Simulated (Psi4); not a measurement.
**GeTe (SMILES [Ge][Te]) at TPSS/def2-TZVP (core potential)**

What is the vertical singlet–triplet gap of GeTe at TPSS/def2-TZVP (core potential)? 

Program for the calculation: Psi4 1.11.

2 further runs of the same task are left out: 2 that didn't finish.

## (1) Starting point

The species is GeTe (2 atoms), meant as a singlet with charge 0. As SMILES, `[Ge][Te]`. The bond length is the measured one.

Bond lengths: Ge1–Te2 2.340 Å.

## (2) Energy and forces at TPSS/def2-TZVP (core potential)

Input file job.inp:

```
memory 1600 MB

molecule mol {
  0 1
  Ge     0.000000     0.000000     0.000000
  Te     0.000000     0.000000     2.340165
  symmetry c1
}

set reference rks
set puream true
set e_convergence 1e-09
set d_convergence 1e-08
set scf_type pk
set dft_radial_points 99
set dft_spherical_points 590

e, wfn = gradient("tpss/def2-TZVP", return_wfn=True)
print_variables()
```

Command:

```console
$ psi4 job.inp job.out -n 1
```

job.out:

```text
[...]
    !!!  WARNING: ECP capability is in beta. Please check occupations closely.  !!!
[...]
  Running in c1 symmetry.
[...]
  Nuclear repulsion =  173.666428561473225
[...]
  Multiplicity = 1
[...]
  Nalpha       = 28
  Nbeta        = 28
[...]
    Number of basis functions: 98
[...]
   @RKS iter   1: -2343.12444633178302   -3.14239e+00   3.14948e-02 ADIIS/DIIS
[...]
   @RKS iter  14: -2344.93304455473572   -5.00222e-12   3.11708e-09 DIIS
[...]
    Orbital Energies [Eh]
    ---------------------
    Doubly Occupied:
       1A   -397.742569     2A    -49.318888     3A    -43.857139
       4A    -43.857139     5A    -43.854499     6A     -6.068830
       7A     -6.051963     8A     -4.241630     9A     -4.241630
      10A     -4.234391    11A     -4.231252    12A     -4.231252
      13A     -4.230410    14A     -1.493047    15A     -1.491659
      16A     -1.491658    17A     -1.491463    18A     -1.491463
      19A     -1.116606    20A     -1.116605    21A     -1.111387
      22A     -1.111387    23A     -1.111071    24A     -0.581362
      25A     -0.414377    26A     -0.233876    27A     -0.229483
      28A     -0.229483
[...]
  @RKS Final Energy: -2344.93304455473572
   => Energetics <=
    Nuclear Repulsion Energy =            173.6664285614732250
    One-Electron Energy =               -3707.9325961711269883
    Two-Electron Energy =                1288.9522186162926118
    DFT Exchange-Correlation Energy =     -99.6190955613748201
    Empirical Dispersion Energy =           0.0000000000000000
    VV10 Nonlocal Energy =                  0.0000000000000000
    Total Energy =                      -2344.9330445547357158
[...]
 Multipole Moments:
 ------------------------------------------------------------------------------------
     Multipole            Electronic (a.u.)      Nuclear  (a.u.)        Total (a.u.)
 ------------------------------------------------------------------------------------
 L = 1.  Multiply by 2.5417464519 to convert [e a0] to [Debye]
 Dipole X            :         -0.0000004            0.0000000           -0.0000004
 Dipole Y            :         -0.0000000            0.0000000           -0.0000000
 Dipole Z            :         51.2897991          -51.6995702           -0.4097712
 Magnitude           :                                                    0.4097712
[...]
  -Total Gradient:
     Atom            X                  Y                   Z
    ------   -----------------  -----------------  -----------------
       1       -0.000000000094    -0.000000000009     0.005903402269
       2        0.000000000092     0.000000000010    -0.005860046282
[...]
```

It took 24 s on 1 thread of Intel Xeon Platinum 8488C (Sapphire Rapids), shared host; peak memory 0.71 GiB.

## (3) The triplet, same level

Input file gete.xyz:

```xyz
2
GeTe
Ge     0.000000     0.000000     0.000000
Te     0.000000     0.000000     2.340165
```

Input file job.py:

```python
import psi4

psi4.set_memory(1600000000)
psi4.set_num_threads(1)
psi4.core.set_output_file('gete.out', False)

with open('gete.xyz') as f:
    atoms = ''.join(f.readlines()[2:])
mol = psi4.geometry('0 3\n' + atoms + 'symmetry c1\nno_reorient\nno_com')

psi4.set_options({
    'basis': 'def2-TZVP',
    'reference': 'uks',
    'puream': True,
    'e_convergence': 1e-09,
    'd_convergence': 1e-08,
    'scf_type': 'pk',
    'dft_radial_points': 99,
    'dft_spherical_points': 590,
    'maxiter': 100,
})

E, wfn = psi4.gradient("tpss", return_wfn=True)
psi4.oeprop(wfn, "DIPOLE", "MAYER_INDICES", "MULLIKEN_CHARGES")
print('gradient / Eh bohr^-1')
print(E.np.round(6))
print(f'energy = {wfn.energy():.10f} Eh')
for k, v in sorted(psi4.core.scalar_variables().items()):
    print(f'{k:45s} {v:18.10f}')
```

Command:

```console
$ python job.py
```

gete.out, shortened:

```text
[...]
  Running in c1 symmetry.
[...]
  Nuclear repulsion =  173.666428561473225
[...]
  Multiplicity = 3
[...]
  Nalpha       = 29
  Nbeta        = 27
[...]
    Number of basis functions: 98
[...]
   @UKS iter   1: -2343.10851674842843   -2.93798e+00   3.17560e-02 DIIS/ADIIS
[...]
   @UKS iter  21: -2344.84262165068185   -6.82121e-12   7.54165e-09 DIIS
[...]
   @S^2 Observed:                2.006675732E+00
[...]
  @UKS Final Energy: -2344.84262165068185
   => Energetics <=
    Nuclear Repulsion Energy =            173.6664285614732250
    One-Electron Energy =               -3707.9052950013701775
    Two-Electron Energy =                1289.0521961332658520
    DFT Exchange-Correlation Energy =     -99.6559513440513172
    Empirical Dispersion Energy =           0.0000000000000000
    VV10 Nonlocal Energy =                  0.0000000000000000
    Total Energy =                      -2344.8426216506818491
[...]
  -Total Gradient:
     Atom            X                  Y                   Z
    ------   -----------------  -----------------  -----------------
       1        0.000000000337     0.000000000176     0.074042591541
       2       -0.000000000339    -0.000000000172    -0.074005848341
[...]
 Multipole Moments:
 ------------------------------------------------------------------------------------
     Multipole            Electronic (a.u.)      Nuclear  (a.u.)        Total (a.u.)
 ------------------------------------------------------------------------------------
 L = 1.  Multiply by 2.5417464519 to convert [e a0] to [Debye]
 Dipole X            :         -0.0000002            0.0000000           -0.0000002
 Dipole Y            :         -0.0000000            0.0000000           -0.0000000
 Dipole Z            :       -105.8456182          106.1345025            0.2888843
 Magnitude           :                                                    0.2888843
[...]
  Mulliken Charges: (a.u.)
   Center  Symbol    Alpha    Beta     Spin     Total
       1    GE    16.49667 15.52798  0.96870 -0.02465
       2    TE    12.50333 11.47202  1.03130  0.02465
   Total alpha = 29.00000, Total beta = 27.00000, Total charge =  0.00000
  Mayer Bond Indices:
  Total Bond Index:
  Irrep: 1 Size: 2 x 2
                 1                   2
[...]
```

On the terminal:

```text
gradient / Eh bohr^-1
[[ 0.        0.        0.074043]
 [-0.       -0.       -0.074006]]
energy = -2344.8426216507 Eh
CURRENT ENERGY                                  -2344.8426216507
CURRENT REFERENCE ENERGY                        -2344.8426216507
DD SOLVATION ENERGY                                 0.0000000000
DFT FUNCTIONAL TOTAL ENERGY                     -2344.8426216507
DFT TOTAL ENERGY                                -2344.8426216507
DFT VV10 ENERGY                                     0.0000000000
DFT XC ENERGY                                     -99.6559513441
GRID ELECTRONS ALPHA                               29.0000004579
GRID ELECTRONS BETA                                27.0000004455
GRID ELECTRONS TOTAL                               56.0000009034
NUCLEAR REPULSION ENERGY                          173.6664285615
ONE-ELECTRON ENERGY                             -3707.9052950014
PCM POLARIZATION ENERGY                             0.0000000000
PE ENERGY                                           0.0000000000
SCF ITERATION ENERGY                            -2344.8426216507
SCF ITERATIONS                                     21.0000000000
SCF TOTAL ENERGY                                -2344.8426216507
TWO-ELECTRON ENERGY                              1289.0521961333
XC GRID RADIAL POINTS                              99.0000000000
XC GRID SPHERICAL POINTS                          590.0000000000
XC GRID TOTAL POINTS                           105570.0000000000
```

Run time: 36 s. Hardware: 1 thread of Intel Xeon Platinum 8488C (Sapphire Rapids), shared host; peak memory 0.71 GiB.

## (4) Outcome

Level: TPSS/def2-TZVP (core potential).

```
                                        quantity           value
                           singlet: total energy  -2344.93304 Eh
                          singlet: dipole moment          1.04 D
                            singlet: HOMO energy        -6.24 eV
                            singlet: LUMO energy        -3.21 eV
                          singlet: HOMO–LUMO gap         3.04 eV
               singlet: largest force on an atom      0.304 eV/Å
                           triplet: total energy  -2344.84262 Eh
                          triplet: dipole moment          0.73 D
     triplet: HOMO energy (highest over α and β)        -3.82 eV
                                   triplet: ⟨S²⟩           2.007
               triplet: largest force on an atom      3.807 eV/Å
vertical energy of the triplet above the singlet        2.461 eV
```

In words: At this shape the triplet lies 2.46 eV (237 kJ/mol) above the singlet. The largest force (singlet) is 0.30 eV/Å: the shape isn't a stationary point for this species at this level.
